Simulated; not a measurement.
# Ti2TeAs2: one candidate of a structure search, part 3 of 3

Aim: relax a trial structure of Ti2TeAs2 and see where it ends.

DFT PBE, scalar-relativistic, plane waves, PAW.

## 4. Spin check on a coarse mesh

Input file input.yaml:

```yaml
crystal:
  lattice:
    - [-2.5691095363, 2.5691095363, 4.4780623193]
    - [2.5691095363, -2.5691095363, 4.4780623193]
    - [2.5691095363, 2.5691095363, -4.4780623193]
  atoms:
    - { symbol: Ti, position: [0.5, 0.0, 0.5], spin: 1.0 }
    - { symbol: Ti, position: [0.0, 0.5, 0.5], spin: 1.0 }
    - { symbol: Te, position: [0.0, 0.0, 0.0] }
    - { symbol: As, position: [0.3603541675, 0.3603541675, 0.0] }
    - { symbol: As, position: [0.6396458325, 0.6396458325, 0.0] }
basis:
  ecutwfc: 420
kpoints:
  mp_grid: { grid: [6, 6, 6] }
hamiltonian:
  xc: pbe
scf:
  occupations: { method: gaussian, width: 0.1 }
  lower_state_search: "off"
output:
  forces: true
  stress: true
  eigenvalues: true
  populations: true
magnetization:
  spin_polarized: true
```

Launch:

```
> dft run input.yaml --threads 1 --pin off --max-ram 2560MiB --backend cpu --events-out ev --progress --plain --runs-dir out
```

The log of the run, shortened:

```text
[...]
SCF converged after 17 iterations
an eigenvalue changed by more than its tolerance at an iteration that met the thresholds in force, so the SCF went on 1 time: the last check found none over its tolerance
Magnetization: 1.5295 μB (35.7647 up, 34.2353 down)
Absolute magnetization: 1.9370 μB (∫|ρ↑−ρ↓|, with the PAW one-centre terms)
[...]
       -0.000000       0.693314       0.000000
       -0.000000      -0.000000       0.467272
  P = ⅓ Tr σ = 0.6180 GPa (6.180 kbar)
--- Band table (eV; the first three rows and the last of 60) ---
[...]
--- Löwdin populations: 5 sites ---
  site symbol       q [e]    m [muB]
     0     Ti     11.4057     0.8957
     1     Ti     11.4057     0.8957
     2     Te     15.9664    -0.1003
     3     As     15.4524    -0.1013
     4     As     15.4524    -0.1013
  spilling = 0.004535 (of n_electrons = 70.000000)
```

It took 39 s on 1 thread of Arm Neoverse V1, shared host; peak memory 0.56 GiB.

By site:

| atom | moment in the atom's sphere (μB) | Löwdin electrons |
| --- | --- | --- |
| Ti1 | 0.64 | 11.41 |
| Ti2 | 0.64 | 11.41 |
| Te3 | -0.04 | 15.97 |
| As4 | -0.05 | 15.45 |
| As5 | -0.05 | 15.45 |

The Löwdin counts miss 0.32 of the 70 electrons, which the atomic orbitals do not span, so they are no charges.

The same cell is solved with trial moments on Ti. The largest site moment that stays is 0.64 μB and the cell's total 1.53 μB. The workflow keeps spin only above 0.25 μB on a site, so spin is kept from here on.

## 5. Relaxation on the finer mesh

The end of the coarse run is made exact in the group found at a tolerance of 0.06 Å and reduced to its primitive cell.

Input file input.yaml:

```yaml
crystal:
  lattice:
    - [-2.5691095363, 2.5691095363, 4.4780623193]
    - [2.5691095363, -2.5691095363, 4.4780623193]
    - [2.5691095363, 2.5691095363, -4.4780623193]
  atoms:
    - { symbol: Ti, position: [0.5, 0.0, 0.5], spin: 0.71 }
    - { symbol: Ti, position: [0.0, 0.5, 0.5], spin: 0.71 }
    - { symbol: Te, position: [0.0, 0.0, 0.0] }
    - { symbol: As, position: [0.3603541675, 0.3603541675, 0.0] }
    - { symbol: As, position: [0.6396458325, 0.6396458325, 0.0] }
basis:
  ecutwfc: 420
kpoints:
  mp_grid: { grid: [10, 10, 10] }
hamiltonian:
  xc: pbe
scf:
  occupations: { method: gaussian, width: 0.1 }
output:
  forces: true
  stress: true
  eigenvalues: true
  populations: true
  write_density: true
  write_potential: true
  elf: true
  volumetric_format: npy
magnetization:
  spin_polarized: true
relax:
  adjacent_minimum: "off"
  f_tol: 0.01
  max_steps: 80
  cell: { stress_tol: 0.05 }
```

Launch:

```
> dft run input.yaml --threads 1 --pin off --max-ram 2560MiB --backend cpu --events-out ev --progress --plain --runs-dir out
```

The log of the run:

```text
Warning: RAYON_NUM_THREADS=1 ignored (pool sized by the plan → 1); use --threads N
Engine: dft, aarch64-unknown-linux-gnu
Pseudopotentials: kind: paw
Pseudopotential: Ti, paw, valence charge 12, recommended cutoff 420 eV (normal), Ti.paw
Pseudopotential: Te, paw, valence charge 16, recommended cutoff 420 eV (normal), Te.paw
Pseudopotential: As, paw, valence charge 15, recommended cutoff 420 eV (normal), As.paw
Functional definition: PBE
  parameter kappa = 0.804
  parameter beta = 0.06672455060314922
  exchange = pbe_x(kappa = kappa, mu = beta*pi^2/3)
  correlation = pbe_c(beta = beta)
Crystal: 5 atoms, lattice volume = 118.227 Å³
Basis set: ecut = 420 eV, 2367 PW (Γ), exchange–correlation on 80×80×80 points (8 copies of the dense FFT grid, shifted against one another)
Bands: 43, of which v1, the nominal top of the filled ones, is band 35 counted from 1 (34 counted from 0)
Symmetry: 16 space group operations
Space group: I4/mmm (ITA 139), of the structure as read, at distance tolerance 4.9e-5 Å
Magnetic group: BNS 139.531 (UNI 1191), of the structure as read, at distance tolerance 4.9e-5 Å
k-points: 102 of 1000
Non-local potential: Ti, projectors of the file, l = 0: 3, l = 1: 2, l = 2: 3, l = 3: 1
Non-local potential: Te, projectors of the file, l = 0: 2, l = 1: 2, l = 2: 2, l = 3: 2
Non-local potential: As, projectors of the file, l = 0: 2, l = 1: 2, l = 2: 3, l = 3: 1
PAW form: soft (Blöchl's): semilocal exchange-correlation on the pseudo side does not see the compensation charge
PAW one-centre angular grid: Ti, 590 points (default); XC on 64 Gauss nodes
PAW one-centre angular grid: Te, 590 points (default); XC on 64 Gauss nodes
PAW one-centre angular grid: As, 590 points (default); XC on 64 Gauss nodes
Initial density: superposition of atomic densities (chi_scale 0.1, normalization cell)
Starting moments: Σ|m| = 1.42 μB on 2 of 5 sites
Initial wavefunctions: pseudopotential atomic-orbital guess
Functional: x = pbe(κ = 0.804, μ = 0.2195149727645171), c = pbe(β = 0.06672455060314922)
iter 1 solved again at ethr=2.76e-3 eV; its pass at ethr=3.10e-3 eV (dr2=1.93e0 eV) is discarded
SCF iter   1: F=—  HF=-21692.318082 eV  |F-HF|=—  |Δ(HF+E_count)|=         —  Δρ=1.70e-2 (↑1.70e-2 ↓1.60e-2)  dr2=1.94e0  dr2_m=2.44e-2  M=1.291 μB ∫|m|=1.445 μB  β_m=0.30  ethr=2.76e-3  ⟨swp⟩=1.0  Hψ=45137  notcnv=0
Mixer restart at iter 1: flushing history
preconditioner: auto → Kerker (q_TF=auto, 2.500 Å⁻¹)  [metal: Δε(μ)=0.002 eV  Ē_g=6.434 eV  σ=0.100 eV  W_gap=0.01  n_scr=34 (ndim 8)  ℏωp=16.7 eV  f_vac=0.000  D(μ)=4.74/eV (n_scr^D=34)]
spin=Collinear: Kerker preconditioning applied to the charge; magnetization (m = ρ↑ − ρ↓) channel mixes plain (no charge-response kernel on spin).
SCF iter   2: F=—  HF=-21691.884248 eV  |F-HF|=—  |Δ(HF+E_count)|=   4.34e-1  Δρ=1.14e-2 (↑9.93e-3 ↓1.14e-2)  dr2=9.00e-1  dr2_m=1.20e-2  M=1.315 μB ∫|m|=1.497 μB  β_m=0.52  ethr=2.76e-3  ⟨swp⟩=2.0  Hψ=11127  notcnv=0
SCF iter   3: F=—  HF=-21691.875171 eV  |F-HF|=—  |Δ(HF+E_count)|=   9.08e-3  Δρ=5.83e-3 (↑5.83e-3 ↓5.20e-3)  dr2=2.90e-1  dr2_m=4.77e-3  M=1.398 μB ∫|m|=1.632 μB  β_m=0.76  ethr=1.29e-3  ⟨swp⟩=2.1  Hψ=11714  notcnv=0  defer=95
SCF iter   4: F=—  HF=-21691.932396 eV  |F-HF|=—  |Δ(HF+E_count)|=         —  Δρ=2.63e-3 (↑2.61e-3 ↓2.63e-3)  dr2=2.52e-2  dr2_m=4.23e-3  M=1.551 μB ∫|m|=1.883 μB  β_m=0.76  ethr=4.14e-4  ⟨swp⟩=2.5  Hψ=13033  notcnv=0  defer=178
Mixer restart at iter 4: flushing history
SCF iter   5: F=—  HF=-21691.938121 eV  |F-HF|=—  |Δ(HF+E_count)|=   5.73e-3  Δρ=1.51e-3 (↑1.27e-3 ↓1.51e-3)  dr2=1.03e-2  dr2_m=9.32e-4  M=1.566 μB ∫|m|=1.927 μB  β_m=0.88  ethr=3.60e-5  ⟨swp⟩=2.0  Hψ=16899  notcnv=0  defer=234
SCF iter   6: F=—  HF=-21691.941300 eV  |F-HF|=—  |Δ(HF+E_count)|=   3.18e-3  Δρ=7.58e-4 (↑7.58e-4 ↓5.05e-4)  dr2=2.59e-3  dr2_m=1.71e-4  M=1.579 μB ∫|m|=1.966 μB  β_m=0.78  ethr=1.47e-5  ⟨swp⟩=2.0  Hψ=14536  notcnv=0  defer=267
SCF iter   7: F=—  HF=-21691.940171 eV  |F-HF|=—  |Δ(HF+E_count)|=   1.13e-3  Δρ=1.95e-4 (↑1.73e-4 ↓1.95e-4)  dr2=3.53e-4  dr2_m=1.39e-6  M=1.587 μB ∫|m|=1.987 μB  β_m=0.89  ethr=3.69e-6  ⟨swp⟩=2.0  Hψ=14559  notcnv=0  defer=267
SCF iter   8: F=—  HF=-21691.940341 eV  |F-HF|=—  |Δ(HF+E_count)|=   1.69e-4  Δρ=9.45e-5 (↑7.62e-5 ↓9.45e-5)  dr2=7.42e-5  dr2_m=8.10e-7  M=1.590 μB ∫|m|=1.993 μB  β_m=0.95  ethr=5.05e-7  ⟨swp⟩=2.0  Hψ=10873  notcnv=0  defer=267
SCF iter   9: F=—  HF=-21691.940340 eV  |F-HF|=—  |Δ(HF+E_count)|=   5.44e-7  Δρ=1.36e-4 (↑1.36e-4 ↓5.02e-5)  dr2=4.16e-5  dr2_m=2.59e-6  M=1.590 μB ∫|m|=1.992 μB  β_m=0.78  ethr=1.06e-7  ⟨swp⟩=2.0  Hψ=12328  notcnv=0  defer=267
SCF iter  10: F=—  HF=-21691.940351 eV  |F-HF|=—  |Δ(HF+E_count)|=   1.11e-5  Δρ=5.56e-5 (↑5.56e-5 ↓1.53e-5)  dr2=5.25e-6  dr2_m=7.51e-7  M=1.590 μB ∫|m|=1.992 μB  β_m=0.89  ethr=5.94e-8  ⟨swp⟩=2.0  Hψ=12251  notcnv=0  defer=267
SCF iter  11: F=—  HF=-21691.940355 eV  |F-HF|=—  |Δ(HF+E_count)|=   3.52e-6  Δρ=1.23e-5 (↑1.23e-5 ↓3.18e-6)  dr2=1.58e-7  dr2_m=3.80e-8  M=1.589 μB ∫|m|=1.991 μB  β_m=0.94  ethr=7.50e-9  ⟨swp⟩=2.0  Hψ=12617  notcnv=0  defer=267
SCF iter  12: F=—  HF=-21691.940355 eV  |F-HF|=—  |Δ(HF+E_count)|=   7.60e-8  Δρ=4.14e-6 (↑4.14e-6 ↓1.36e-6)  dr2=4.18e-8  dr2_m=3.42e-9  M=1.589 μB ∫|m|=1.991 μB  β_m=0.96  ethr=2.26e-10  ⟨swp⟩=2.0  Hψ=16040  notcnv=0  defer=267
SCF iter  13: F=-21691.940355 eV  HF=-21691.940355 eV  |F-HF|=2.70e-9  |Δ(HF+E_count)|=   4.33e-9  Δρ=1.16e-6 (↑1.16e-6 ↓5.32e-7)  dr2=3.16e-9  dr2_m=2.16e-10  M=1.589 μB ∫|m|=1.991 μB  ethr=5.97e-11  ⟨swp⟩=10.5  Hψ=54000  notcnv=0
SCF 1 converged in 13 iterations: F = -21691.940355 eV  dr2 = 3.16e-9
relax step   1: F+E_penalty+E_count = -21691.94035463 eV  Δ(F+E_penalty+E_count) = +0.000e0 eV  max|allowed force component| = 1.699e-2 eV/Å  Δτ_max = 0.0000 Å  P = +0.629 GPa  Ω = 118.227 Å³  (13 SCF iters, dr2 threshold 1.00e-7 eV, accepted)
[... 17 lines left out ...]
relax step   2: F+E_penalty+E_count = -21691.94262975 eV  Δ(F+E_penalty+E_count) = -2.275e-3 eV  max|allowed force component| = 9.871e-3 eV/Å  Δτ_max = 0.0164 Å  P = -0.378 GPa  Ω = 120.999 Å³  energy of the carried Pulay correction = -3.421e-4 eV  (8 SCF iters, dr2 threshold 5.00e-7 eV, accepted)
[... 12 lines left out ...]
relax step   3: F+E_penalty+E_count = -21691.94362807 eV  Δ(F+E_penalty+E_count) = -9.983e-4 eV  max|allowed force component| = 3.254e-3 eV/Å  Δτ_max = 0.0014 Å  P = -0.015 GPa  Ω = 120.355 Å³  energy of the carried Pulay correction = -2.633e-4 eV  (7 SCF iters, dr2 threshold 5.00e-7 eV, accepted)
[... 12 lines left out ...]
relax step   4: F+E_penalty+E_count = -21691.94388605 eV  Δ(F+E_penalty+E_count) = -2.580e-4 eV  max|allowed force component| = 3.246e-3 eV/Å  Δτ_max = 0.0000 Å  P = -0.015 GPa  Ω = 120.355 Å³  stress off target by 2.00e-2 GPa  SCF on the basis re-selected at this cell (its energy is not comparable with the rows above)  (7 SCF iters)
basis re-selected at this cell: Δ(F+E_penalty+E_count) = -2.580e-4 eV, ΔP = -0.000 GPa vs the last step (what re-selecting the basis moved, of the pressure what is left beyond the Pulay correction that the steps carried, after the strain that the cell walked since its last selection, with what the two solves' SCF thresholds leave and, on support functions, any second-order correction that the steps lacked; it is no measure of the basis error at this ecutwfc). This SCF's stress stands 2.00e-2 GPa from its target on what of the cell is left free (relax.cell.stress_tol is 5.00e-2 GPa) and its largest allowed force component is 3.25e-3 eV/Å (relax.f_tol is 1.00e-2 eV/Å): within both
SCF converged after 7 iterations
Magnetization: 1.5995 μB (35.7998 up, 34.2002 down)
Absolute magnetization: 2.0093 μB (∫|ρ↑−ρ↓|, with the PAW one-centre terms)
Spin contamination: 0.0481 ħ² per cell (⟨S²⟩ above its minimum at these occupations)
Per-site moments (μB) at R_I (Å): [(0.6702442398145594, 1.0625942367335255), (0.6702442398145596, 1.0625942367335255), (-0.04077088665885828, 1.0625942367335255), (-0.04827820460370861, 1.0322198815967294), (-0.048278204603708665, 1.0322198815967294)]
Free energy (F): -21691.943886 eV
Harris-Foulkes:  -21691.943886 eV  (|F-HF|=1.46e-11)
Internal energy: -21691.917954 eV  (E = F + TS)
E sigma→0 (E₀):  -21691.930920 eV
Entropy (-TS):   -0.025932 eV (-5.186 meV/atom)
Fermi energy:    9.955898 eV
--- Per-component energies (eV) ---
  E_band       = -1134.816167
  E_kinetic    = 929.783820
  E_local      = -7121.551790  (includes V_loc(G=0)·N_el)
  E_nonlocal   = -1630.764926
  E_hartree    = 3726.353022
  E_xc         = -476.582760
  E_vxc        = -505.113459  (∫ρ·V_xc dr)
  E_paw        = -10429.614783  (= ΣΔE_a)
  E_vpaw       = -259.876041  (= ΣTr[D̂ρ^β])
  E_aug_tail   = 0.000095  (compensation charges beyond the density's cutoff)
  E_ewald      = -6689.540633
  E_smearing   = -0.025932  (= −TS)
  E_closure    = 0.000000  (closes the sum)
  Σ components = -21691.943886   (vs F -21691.943886, Δ=0.00e0)
--- Forces (eV/Å), atoms counted from 1 ---
  atom   1  Ti     0.00000000     0.00000000    -0.00000000
  atom   2  Ti     0.00000000     0.00000000    -0.00000000
  atom   3  Te    -0.00000000     0.00000000    -0.00000000
  atom   4  As    -0.00000000    -0.00000000     0.00324589
  atom   5  As     0.00000000    -0.00000000    -0.00324589
  max |Σ_I F_I| component: 2.82e-18 eV/Å
--- Stress (GPa, compression-positive) ---
       -0.019971       0.000000      -0.000000
        0.000000      -0.019971       0.000000
       -0.000000      -0.000000      -0.005871
  P = ⅓ Tr σ = -0.0153 GPa (-0.153 kbar)
--- Band table (eV; the first three rows and the last of 204) ---
  k-point 0 ↑: bands = ["-47.9086", "-47.9039", "-27.4741", "-27.4494", "-27.4236", "-27.4236", "-27.4087", "-25.5237", "-25.4569", "-25.4569", "-25.4232", "-25.4192", "-25.4192", "-25.3497", "-25.3484", "-25.3434", "-25.3392", "-24.2932", "-24.2932", "-24.2230", "-24.2155", "-24.0726", "-24.0726", "-3.1562", "-1.3356", "1.2902", "6.0895", "6.0895", "6.0898", "6.7599", "7.3747", "7.3747", "8.3627", "8.7668", "8.7668", "9.8934", "9.9432", "9.9432", "10.6031", "10.6217", "10.9782", "11.6561", "12.6491"]
[... 3 lines left out ...]
--- Relaxed structure (3 steps of the walk, 3 accepted, 1 SCFs on fresh bases) ---
  F+E_penalty+E_count = -21691.94388605 eV   max|allowed force component| = 3.246e-3 eV/Å   (the final SCF, on the basis selected at the relaxed cell)
  cell:  # Å, volume = 120.3552 Å³
    - [-2.5759860284449103, 2.5759860284449103, 4.534380249777414]
    - [2.5759860284449103, -2.5759860284449103, 4.534380249777414]
    - [2.5759860284449103, 2.5759860284449103, -4.534380249777414]
  atoms:
    - { symbol: Ti, position: [0.5, 1.434360264861197e-35, 0.5] }
    - { symbol: Ti, position: [9.810513261506395e-36, 0.5, 0.5] }
    - { symbol: Te, position: [9.821265391838522e-35, 8.925200781076224e-35, 1.5432223852017356e-35] }
    - { symbol: As, position: [0.36203455101520654, 0.36203455101520654, 3.081266803387743e-35] }
    - { symbol: As, position: [0.6379654489847933, 0.6379654489847933, 1.7994295197116837e-35] }
--- Löwdin populations: 5 sites ---
  site symbol       q [e]    m [muB]
     0     Ti     11.3971     0.9317
     1     Ti     11.3971     0.9317
     2     Te     15.9853    -0.0985
     3     As     15.4536    -0.1032
     4     As     15.4536    -0.1032
  spilling = 0.004475 (of n_electrons = 70.000000)
```

Run time: 5.5 min. Hardware: 1 thread of Arm Neoverse V1, shared host; peak memory 0.97 GiB.

Relaxation path:

| step | energy from step 1 (eV/cell) | largest force component (eV/Å) | pressure (GPa) | volume (Å³) |
| --- | --- | --- | --- | --- |
| 1 | 0.0000 | 0.0170 | 0.63 | 118.23 |
| 2 | -0.0023 | 0.0099 | -0.38 | 121.00 |
| 3 | -0.0033 | 0.0033 | -0.02 | 120.36 |
| 4 | -0.0035 | 0.0032 | -0.02 | 120.36 |

Step 1 is the start. Step 4 repeats the geometry before it on a plane-wave basis chosen anew for that cell, so its energy need not be comparable with the rows above.

Lengths and angles in the start's conventional setting:

|  | before | after | change |
| --- | --- | --- | --- |
| a (Å) | 5.138 | 5.152 | +0.3 % |
| b (Å) | 5.138 | 5.152 | +0.3 % |
| c (Å) | 8.956 | 9.069 | +1.3 % |
| volume (Å³/atom) | 23.65 | 24.07 | +1.8 % |
| shortest distance (Å) | 2.501 | 2.502 | 0.0 % |
| space group (0.01 Å) | I4/mmm | I4/mmm | same |

The run keeps the 16 symmetry operations of the start, so it could not have lowered the symmetry.

Site by site:

| atom | moment in the atom's sphere (μB) | Löwdin electrons |
| --- | --- | --- |
| Ti1 | 0.67 | 11.40 |
| Ti2 | 0.67 | 11.40 |
| Te3 | -0.04 | 15.99 |
| As4 | -0.05 | 15.45 |
| As5 | -0.05 | 15.45 |

The Löwdin counts miss 0.31 of the 70 electrons, which the atomic orbitals do not span, so they are no charges.

Axes a, b and c in the maps are those of this run's conventional cell (a, b, c = 5.152, 5.152, 9.069 Å).

Density in a lattice plane of the grid's cell (edges 5.15 and 9.07 Å, at 0.000 of the third edge), which holds Ti and Te and As.

Ten even steps from ' ' (0.03 e/Å³) to '@' (30.08 e/Å³):
```
::..        ..::..        ..
                            
                            
                            
                            
..                          
@@--                      --
++::                      ::
            ..::..          
            ::--::          
            ..::..          
++::                      ::
@@--                      --
..                          
                            
                            
                            
                            
::..        ..::..        ..
++--        ::--::        --
```
Columns run along the first of these edges and rows up along the second, over one cell in 14 and 20 even steps from the bottom left corner. Atoms in the plane (fractional): Ti at (0.50, 0.50), Ti at (0.50, 0.00), Te at (0.00, 0.00), As at (0.00, 0.36), As at (0.00, 0.64).

ELF in the same plane.

Ten even steps from '0' (0.00) to '9' (0.75):
```
12683486843862
66783123213876
66532100012355
33211111111123
88752111112578
68997311137998
43898310038983
24896123216984
66762486842676
77641650561467
66762486842676
24896123216984
43898300138983
68997311137998
88752111112578
33211111111123
65532100012356
66783123213876
12683486843862
50573650563750
```
Columns run along the first of these edges and rows up along the second, over one cell in 14 and 20 even steps from the bottom left corner. Atoms in the plane (fractional): Ti at (0.50, 0.50), Ti at (0.50, 0.00), Te at (0.00, 0.00), As at (0.00, 0.36), As at (0.00, 0.64).

Both are smooth fields of the valence electrons: close to the nuclei they are not physical.

Spin density (up less down) in a lattice plane of the grid's cell (edges 5.15 and 9.07 Å, at 0.000 of the third edge), which holds Ti and Te and As.

Ten even steps from '0' (-0.02 e/Å³) to '9' (0.66 e/Å³):
```
00000255520000
00000111110000
00000000000000
00000000000000
00000000000000
00000000000000
00000000000000
00000011100000
00000025200000
00000159510000
00000025200000
00000011100000
00000000000000
00000000000000
00000000000000
00000000000000
00000000000000
00000111110000
00000255520000
00000059500000
```
Columns run along the first of these edges and rows up along the second, over one cell in 14 and 20 even steps from the bottom left corner. Atoms in the plane (fractional): Ti at (0.50, 0.50), Ti at (0.50, 0.00), Te at (0.00, 0.00), As at (0.00, 0.36), As at (0.00, 0.64).

Maxima of ELF outside the ion cores: 0.76 beside As, off the lines to its neighbours, 1.2 Å from As; 0.68 in the shell around As, 0.9 Å from As; 0.66 beside Te, off the lines to its neighbours, 1.3 Å from Te.

## 6. Outcome

The summary covers parts 1 to 3. Changes of volume or cell count from the first structure of part 1.

| quantity | value |
| --- | --- |
| symmetry at the end (tolerance 0.05 Å) | space group I4/mmm (No. 139) |
| conventional cell | a = 5.152 Å, b = 5.152 Å, c = 9.069 Å, α = 90.00°, β = 90.00°, γ = 90.00° |
| volume | 24.07 Å³/atom |
| energy over the elements | -0.07 eV/atom |
| gap on the mesh | none (metal) |
| total moment | 1.60 μB/cell |

In words: The space group I4/mmm (No. 139) is kept, and the volume per atom grows by 27.4 % from the first guess. A negative formation energy is needed for stability but isn't enough; other structures and compounds were not set against it here. No finished test with a distortion of lower symmetry is shown, so the end may be a saddle point. The runs treat Te without spin-orbit coupling. Other magnetic orders were not searched.
